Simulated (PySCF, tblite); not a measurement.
# AlBr3: Lewis adducts

Wanted: Lewis adducts for AlBr3 (`[Br][Al]([Br])[Br]`).

Computed with tblite 0.8.0 and PySCF 2.14.0 and routines of our own; the level stands in each step. Atoms count from 0.

## Step 1: The system as given

4 atoms, charge 0, multiplicity 1; geometry from: start built from the parent or by distance geometry.

## Step 2: Relaxing the molecule with GFN2-xTB

The job: settings as JSON, then the geometry in Å.

```
{"job": {"kind": "relax", "xc": "GFN2-xTB", "basis": "xTB"}, "charge": 0, "multiplicity": 1}
Br    -1.934900    -1.347200    -0.040200
Al    -0.008500    -0.008700     0.084100
Br     2.174200    -0.997600    -0.034100
Br    -0.210300     2.363000    -0.055500
```

Run with:

```
OMP_NUM_THREADS=1 python redox_run.py task.json out
```

This one command runs all jobs of the session in turn.

What it wrote:

```text
step      E/eV     max force
  0    -367.39019    1.690
  1    -367.49050    1.494
  2    -367.62832    1.852
  3    -367.73956    0.401
  4    -367.75262    0.172
  5    -367.75386    0.152
  6    -367.75452    0.136
  7    -367.75728    0.121
  8    -367.75830    0.087
  9    -367.75857    0.029
 10    -367.75859    0.009
```

Along the way:

```tsv
step	energy from step 0 (eV)	largest force (eV/Å)
0	0.0000	1.6896
1	-0.1003	1.4943
2	-0.2381	1.8519
3	-0.3494	0.4012
4	-0.3624	0.1718
5	-0.3637	0.1516
6	-0.3643	0.1357
7	-0.3671	0.1214
8	-0.3681	0.0874
9	-0.3684	0.0291
10	-0.3684	0.0088
```

Distances of close pairs at the start and the end, largest changes first:

```tsv
bond	before (Å)	after (Å)	change (Å)
Al1–Br2	2.399	2.245	-0.154
Al1–Br3	2.384	2.245	-0.139
Br0–Al1	2.349	2.245	-0.104
```

The next job starts from the end point, and lists it.

## Step 3: Vibrational analysis with GFN2-xTB

The job: settings as JSON, then the geometry in Å.

```
{"job": {"kind": "ir", "xc": "GFN2-xTB", "basis": "xTB"}, "charge": 0, "multiplicity": 1}
Br    -1.834475    -1.284346    -0.008777
Al     0.006699    -0.000145    -0.012169
Br     2.044746    -0.941843    -0.002033
Br    -0.196502     2.235880    -0.022730
```

What it wrote:

```text
mode    cm-1     km/mol
  1      74.0     10.46
  2      74.4     10.39
  3     168.7     39.20
  4     242.3      0.00
  5     545.5     66.43
  6     547.3     65.85
ZPE 9.882  H(298)-E 27.841  G(298)-E -75.025 kJ/mol  S 345.01 J/(mol K)
```

The strongest bands and the atoms that carry them (share of the mass-weighted mode):

```tsv
cm⁻¹	km/mol	atoms
74	10.5	Br2 35 %, Br0 31 %, Br3 25 %
74	10.4	Br3 36 %, Br0 30 %, Br2 26 %
169	39.2	Al1 90 %
546	66.4	Al1 82 %, Br3 12 %
547	65.8	Al1 82 %, Br2 10 %
```

## Step 4: Relaxing the molecule at PBE0-D3(BJ)/ma-def2-SVP

The job: settings as JSON, then the geometry in Å.

```
{"job": {"xc": "PBE0", "basis": "ma-def2-SVP", "d3": "d3bj", "grid": 1, "kind": "geom"}, "charge": 0, "multiplicity": 1}
Br    -1.834475    -1.284346    -0.008777
Al     0.006699    -0.000145    -0.012169
Br     2.044746    -0.941843    -0.002033
Br    -0.196502     2.235880    -0.022730
```

What it wrote:

```text
step   0  E = -7963.09808770  max force = 0.003146
step   1  E = -7963.09818705  max force = 0.000658
step   2  E = -7963.09818998  max force = 0.001179
step   3  E = -7963.09819564  max force = 0.001064
step   4  E = -7963.09820196  max force = 0.000676
step   5  E = -7963.09820529  max force = 0.000495
step   6  E = -7963.09820671  max force = 0.000507
step   7  E = -7963.09820795  max force = 0.000508
step   8  E = -7963.09820889  max force = 0.000507
optimisation converged
```

Wall time 80 s (1 thread of Arm Neoverse V2, shared host); peak memory 0.57 GiB.

Relaxation path:

```tsv
step	energy from step 0 (eV)	largest force component (eV/Å)
0	0.0000	0.1618
1	-0.0027	0.0338
2	-0.0028	0.0606
3	-0.0029	0.0547
4	-0.0031	0.0348
5	-0.0032	0.0255
6	-0.0032	0.0261
7	-0.0033	0.0261
8	-0.0033	0.0261
```

Close pairs (by a distance rule), those that changed most:

```tsv
bond	before (Å)	after (Å)	change (Å)
Al1–Br2	2.245	2.233	-0.012
Al1–Br3	2.245	2.234	-0.011
Br0–Al1	2.245	2.235	-0.009
```

Where it ended (Å):

```
Br   -1.7725   -1.3627   -0.0047
Al   -0.0035    0.0040   -0.0111
Br    2.0572   -0.8552   -0.0044
Br   -0.2608    2.2235   -0.0255
```

```tsv
at the end point	value
point group (found at 0.08 Å tolerance)	D3h
rotational constants (GHz, main isotopes)	0.866, 0.845, 0.428
dipole moment (D)	0.05
```

## Step 5: Geometry optimisation with GFN2-xTB

This step treats C₃H₆O, `CC(C)=O`.

The job: settings as JSON, then the geometry in Å.

```
{"job": {"kind": "relax", "xc": "GFN2-xTB", "basis": "xTB"}, "charge": 0, "multiplicity": 1}
O      0.129700     1.443500    -1.074200
C      0.049600     0.500800    -0.376900
C     -1.259900    -0.009100     0.077100
C      1.243300    -0.231100     0.121300
H     -1.713500     0.754600     0.746000
H     -1.134100    -0.970600     0.603700
H     -1.881500    -0.094800    -0.859100
H      1.680900    -0.766200    -0.736600
H      1.980900     0.446600     0.611000
H      0.922400    -1.064300     0.842700
```

What it wrote:

```text
step      E/eV     max force
  0    -367.96660    3.062
  1    -368.07877    3.054
  2    -368.15744    0.679
  3    -368.17648    0.429
  4    -368.19822    0.439
  5    -368.20628    0.217
  6    -368.21131    0.187
  7    -368.21533    0.224
  8    -368.21750    0.198
  9    -368.21874    0.100
 10    -368.21963    0.097
 11    -368.22035    0.074
 12    -368.22090    0.075
 13    -368.22144    0.076
 14    -368.22204    0.089
 15    -368.22254    0.062
 16    -368.22283    0.043
 17    -368.22302    0.049
 18    -368.22322    0.059
 19    -368.22342    0.058
 20    -368.22358    0.031
 21    -368.22368    0.031
 22    -368.22379    0.040
 23    -368.22400    0.076
 24    -368.22437    0.109
 25    -368.22492    0.119
 26    -368.22558    0.094
 27    -368.22638    0.110
 28    -368.22752    0.119
 29    -368.22939    0.192
 30    -368.23262    0.281
 31    -368.23758    0.310
 32    -368.24340    0.287
 33    -368.23577    0.494
 34    -368.24920    0.345
 35    -368.25148    0.173
 36    -368.25645    0.139
 37    -368.26034    0.213
 38    -368.26476    0.259
 39    -368.27533    0.183
 40    -368.27683    0.085
 41    -368.27771    0.120
 42    -368.27853    0.096
 43    -368.28012    0.099
 44    -368.28075    0.095
 45    -368.28194    0.068
 46    -368.28245    0.046
 47    -368.28266    0.039
 48    -368.28274    0.024
 49    -368.28281    0.031
 50    -368.28289    0.036
 51    -368.28302    0.036
 52    -368.28322    0.045
 53    -368.28342    0.037
 54    -368.28356    0.027
 55    -368.28362    0.025
 56    -368.28367    0.014
 57    -368.28372    0.018
 58    -368.28374    0.011
 59    -368.28375    0.006
```

The steps of the relaxation: (not every step is listed)

```tsv
step	energy from step 0 (eV)	largest force (eV/Å)
0	0.0000	3.0622
1	-0.1122	3.0536
2	-0.1908	0.6792
3	-0.2099	0.4287
4	-0.2316	0.4390
5	-0.2397	0.2169
6	-0.2447	0.1871
7	-0.2487	0.2244
8	-0.2509	0.1977
12	-0.2543	0.0753
16	-0.2562	0.0432
20	-0.2570	0.0314
24	-0.2578	0.1089
28	-0.2609	0.1195
32	-0.2768	0.2871
36	-0.2898	0.1388
40	-0.3102	0.0847
44	-0.3141	0.0949
48	-0.3161	0.0237
52	-0.3166	0.0452
54	-0.3170	0.0271
55	-0.3170	0.0252
56	-0.3171	0.0136
57	-0.3171	0.0178
58	-0.3171	0.0109
59	-0.3171	0.0065
```

Distances of close pairs at the start and the end, largest changes first:

```tsv
bond	before (Å)	after (Å)	change (Å)
C3–H9	1.148	1.087	-0.061
C2–H6	1.127	1.087	-0.040
C1–C2	1.477	1.509	+0.032
C3–H8	1.115	1.087	-0.028
O0–C1	1.175	1.204	+0.028
C2–H4	1.112	1.089	-0.023
C1–C3	1.486	1.509	+0.023
C2–H5	1.103	1.087	-0.017
```

The final coordinates are the input of the step that follows.

## Step 6: Vibrational analysis with GFN2-xTB

The job: settings as JSON, then the geometry in Å.

```
{"job": {"kind": "ir", "xc": "GFN2-xTB", "basis": "xTB"}, "charge": 0, "multiplicity": 1}
O      0.184353     1.501683    -1.089086
C      0.066425     0.530569    -0.388001
C     -1.273480    -0.072314    -0.045054
C      1.245613    -0.185437     0.222991
H     -1.506136     0.156551     0.993747
H     -1.247071    -1.153299    -0.155362
H     -2.049063     0.349739    -0.678322
H      1.385837    -1.135442    -0.290085
H      2.147540     0.409765     0.109568
H      1.063747    -0.392507     1.274548
```

What it wrote:

```text
mode    cm-1     km/mol
  1      87.7      0.12
  2     107.5      0.30
  3     377.3      1.24
  4     486.2      0.58
  5     519.3     14.88
  6     840.2      5.10
  7     875.5      0.08
  8     930.9      4.99
  9    1058.8     35.99
 10    1067.7      4.28
 11    1198.6    171.90
 12    1366.0     44.04
 13    1372.7     28.13
 14    1447.3      2.35
 15    1456.1      9.04
 16    1458.2     11.01
 17    1467.4     15.66
 18    1783.8    341.99
 19    3019.6      1.39
 20    3021.4     12.50
 21    3039.2     10.19
 22    3041.7     10.80
 23    3059.0     15.87
 24    3060.2     15.06
ZPE 216.179  H(298)-E 232.781  G(298)-E 145.090 kJ/mol  S 294.12 J/(mol K)
```

The strongest bands and the atoms that carry them (share of the mass-weighted mode):

```tsv
cm⁻¹	km/mol	atoms
1059	36.0	C1 29 %, H7 13 %, H4 13 %
1199	171.9	C1 62 %, H8 10 %, H6 10 %
1366	44.0	H7 15 %, H4 15 %, H9 14 %, H5 13 %
1373	28.1	H4 15 %, H7 15 %, H5 15 %, H9 15 %
1467	15.7	H8 25 %, H6 25 %, H7 14 %, H4 14 %
1784	342.0	C1 62 %, O0 36 %
3059	15.9	H6 61 %, H8 30 %
3060	15.1	H8 59 %, H6 27 %
```

## Step 7: Geometry optimisation at PBE0-D3(BJ)/ma-def2-SVP

This step treats C3H6O, `CC(C)=O`.

The job, as its differences from that of step 6:

```diff
@@ -1,2 +1,2 @@
-{"job": {"kind": "ir", "xc": "GFN2-xTB", "basis": "xTB"}, "charge": 0, "multiplicity": 1}
+{"job": {"xc": "PBE0", "basis": "ma-def2-SVP", "d3": "d3bj", "grid": 1, "kind": "geom"}, "charge": 0, "multiplicity": 1}
 O      0.184353     1.501683    -1.089086
```

What it wrote:

```text
step   0  E = -192.79843344  max force = 0.009439
step   1  E = -192.79934960  max force = 0.002218
step   2  E = -192.79935953  max force = 0.000199
optimisation converged
```

Wall time 7.5 s (1 thread of Arm Neoverse V2, shared host).

Relaxation path:

```tsv
step	energy from step 0 (eV)	largest force component (eV/Å)
0	0.0000	0.4854
1	-0.0249	0.1141
2	-0.0252	0.0102
```

Close pairs (by a distance rule), those that changed most:

```tsv
bond	before (Å)	after (Å)	change (Å)
C3–H9	1.087	1.101	+0.014
C2–H4	1.089	1.103	+0.014
C2–H5	1.087	1.101	+0.014
C3–H7	1.089	1.103	+0.014
C2–H6	1.087	1.097	+0.011
C3–H8	1.087	1.097	+0.011
O0–C1	1.204	1.209	+0.006
C1–C3	1.509	1.508	-0.000
```

Where it ended (Å):

```xyz
10

O     0.2119    1.5170   -1.0409
C     0.0746    0.5240   -0.3645
C    -1.2874   -0.0561   -0.0723
C     1.2565   -0.1966    0.2345
H    -1.5490    0.1590    0.9774
H    -1.2892   -1.1513   -0.1841
H    -2.0439    0.3952   -0.7265
H     1.3937   -1.1607   -0.2830
H     2.1667    0.4050    0.1185
H     1.0850   -0.4268    1.2976
```

```tsv
at the end point	value
point group (found at 0.08 Å tolerance)	C2
rotational constants (GHz, main isotopes)	10.199, 8.557, 4.940
dipole moment (D)	3.20
```

## Step 8: Single point (AlBr3): wB97X-D3(BJ)/ma-def2-SVP

Geometry: PBE0-D3(BJ)/ma-def2-SVP.

The job: settings as JSON, then the geometry in Å.

```
{"job": {"kind": "sp", "xc": "wB97X", "basis": "ma-def2-SVP", "d3": "d3bj", "grid": 2}, "charge": 0, "multiplicity": 1}
Br    -1.772497    -1.362726    -0.004706
Al    -0.003501     0.004016    -0.011092
Br     2.057226    -0.855244    -0.004415
Br    -0.260760     2.223500    -0.025496
```

What it wrote:

```text
coarse grid: 28352 points
cycle   1  E = -7963.8195863431  dE = -2.863e+00  |g| = 3.768e-01  |ddm| = 2.375e+00
cycle   2  E = -7963.8495226155  dE = -2.994e-02  |g| = 2.535e-01  |ddm| = 1.016e+00
cycle   3  E = -7963.8708580284  dE = -2.134e-02  |g| = 3.800e-02  |ddm| = 4.201e-01
cycle   4  E = -7963.8711770747  dE = -3.190e-04  |g| = 1.143e-02  |ddm| = 4.797e-02
cycle   5  E = -7963.8712225658  dE = -4.549e-05  |g| = 2.205e-03  |ddm| = 2.545e-02
cycle   6  E = -7963.8712248820  dE = -2.316e-06  |g| = 4.296e-04  |ddm| = 6.448e-03
final grid: 51112 points
cycle   7  E = -7963.8711593921  dE = -1.024e-07  |g| = 2.696e-04  |ddm| = 1.153e-03
cycle   8  E = -7963.8711594039  dE = -1.182e-08  |g| = 1.823e-04  |ddm| = 4.231e-04
cycle   9  E = -7963.8711594073  dE = -3.360e-09  |g| = 2.017e-05  |ddm| = 1.307e-04
converged SCF energy = -7963.8711594073
```

It took 6.1 s on 1 thread of Arm Neoverse V2, shared host; peak memory 0.55 GiB.

## Step 9: Optimising the geometry with GFN2-xTB

This step treats AlHBr3−, `[Br][AlH-]([Br])[Br]`.

The job: settings as JSON, then the geometry in Å.

```
{"job": {"kind": "relax", "xc": "GFN2-xTB", "basis": "xTB"}, "charge": -1, "multiplicity": 1}
Br    -1.756300    -1.368800    -0.010000
Al    -0.014200     0.012700    -0.034100
Br     2.074700    -0.862900    -0.001200
Br    -0.263300     2.238100    -0.046100
H      0.152300     0.083000    -1.596200
```

What it wrote:

```text
step      E/eV     max force
  0    -389.24452    1.875
  1    -389.39792    1.584
  2    -389.78426    1.051
  3    -389.84012    0.956
  4    -389.91988    0.911
  5    -390.00397    0.861
  6    -390.09763    0.764
  7    -390.14828    0.663
  8    -390.16749    0.630
  9    -390.18742    0.278
 10    -390.19024    0.125
 11    -390.19070    0.088
 12    -390.19106    0.060
 13    -390.19158    0.071
 14    -390.19199    0.076
 15    -390.19234    0.071
 16    -390.19254    0.040
 17    -390.19260    0.013
 18    -390.19262    0.011
 19    -390.19263    0.011
 20    -390.19265    0.014
 21    -390.19268    0.018
 22    -390.19272    0.018
 23    -390.19275    0.009
```

Along the way:

```tsv
step	energy from step 0 (eV)	largest force (eV/Å)
0	0.0000	1.8751
1	-0.1534	1.5843
2	-0.5397	1.0512
3	-0.5956	0.9564
4	-0.6754	0.9105
5	-0.7594	0.8607
6	-0.8531	0.7643
7	-0.9038	0.6629
8	-0.9230	0.6302
9	-0.9429	0.2783
10	-0.9457	0.1251
11	-0.9462	0.0878
12	-0.9465	0.0602
13	-0.9471	0.0710
14	-0.9475	0.0762
15	-0.9478	0.0712
16	-0.9480	0.0403
17	-0.9481	0.0130
18	-0.9481	0.0107
19	-0.9481	0.0106
20	-0.9481	0.0144
21	-0.9482	0.0180
22	-0.9482	0.0177
23	-0.9482	0.0091
```

Distances of close pairs at the start and the end, largest changes first:

```tsv
bond	before (Å)	after (Å)	change (Å)
Br0–Al1	2.224	2.315	+0.092
Al1–Br3	2.239	2.315	+0.076
Al1–Br2	2.265	2.315	+0.050
Al1–H4	1.573	1.555	-0.018
```

The next job starts from the end point, and lists it.

## Step 10: Harmonic vibrations with GFN2-xTB

The job: settings as JSON, then the geometry in Å.

```
{"job": {"kind": "ir", "xc": "GFN2-xTB", "basis": "xTB"}, "charge": -1, "multiplicity": 1}
Br    -1.729809    -1.321675     0.203114
Al     0.041620     0.021179    -0.445133
Br     2.060987    -0.832948     0.297699
Br    -0.258489     2.207154     0.255931
H      0.078954     0.028394    -1.999242
```

What it wrote:

```text
mode    cm-1     km/mol
  1      75.6      3.32
  2      75.7      3.36
  3     131.3     12.48
  4     289.0     29.27
  5     420.9     28.60
  6     421.4     28.83
  7     627.8    381.28
  8     627.9    382.71
  9    1715.4    244.57
ZPE 26.228  H(298)-E 45.455  G(298)-E -61.037 kJ/mol  S 357.18 J/(mol K)
```

Which atoms move in the most intense modes:

```tsv
cm⁻¹	km/mol	atoms
76	3.4	Br0 37 %, Br2 28 %, Br3 27 %
131	12.5	Al1 29 %, Br0 23 %, Br2 23 %, Br3 23 %
289	29.3	Al1 57 %, Br0 14 %, Br3 14 %, Br2 14 %
421	28.6	Al1 73 %, Br0 13 %
421	28.8	Al1 73 %, Br2 12 %
628	381.3	H4 92 %
628	382.7	H4 92 %
1715	244.6	H4 97 %
```

## Step 11: Relaxing the molecule at PBE0-D3(BJ)/ma-def2-SVP

This step treats AlHBr₃−, `[Br][AlH-]([Br])[Br]`.

The job: settings as JSON, then the geometry in Å.

```
{"job": {"xc": "PBE0", "basis": "ma-def2-SVP", "d3": "d3bj", "grid": 1, "kind": "geom"}, "charge": -1, "multiplicity": 1}
Br    -1.729809    -1.321675     0.203114
Al     0.041620     0.021179    -0.445133
Br     2.060987    -0.832948     0.297699
Br    -0.258489     2.207154     0.255931
H      0.078954     0.028394    -1.999242
```

What it wrote:

```text
step   0  E = -7963.79587914  max force = 0.011833
step   1  E = -7963.79838191  max force = 0.001661
step   2  E = -7963.79842568  max force = 0.001129
step   3  E = -7963.79844079  max force = 0.000850
step   4  E = -7963.79843911  max force = 0.000303
optimisation converged
```

It took 52 s on 1 thread of Arm Neoverse V2, shared host; peak memory 0.61 GiB.

The steps of the relaxation:

```tsv
step	energy from step 0 (eV)	largest force component (eV/Å)
0	0.0000	0.6085
1	-0.0681	0.0854
2	-0.0693	0.0581
3	-0.0697	0.0437
4	-0.0697	0.0156
```

Distances of close pairs at the start and the end, largest changes first:

```tsv
bond	before (Å)	after (Å)	change (Å)
Al1–Br3	2.315	2.356	+0.041
Al1–Br2	2.315	2.353	+0.038
Al1–H4	1.555	1.591	+0.036
Br0–Al1	2.315	2.350	+0.034
```

The end geometry stands in the next job.

```tsv
at the end point	value
point group (found at 0.08 Å tolerance)	C3v
rotational constants (GHz, main isotopes)	0.855, 0.839, 0.439
```

(Part 1 of 3 ends here.)
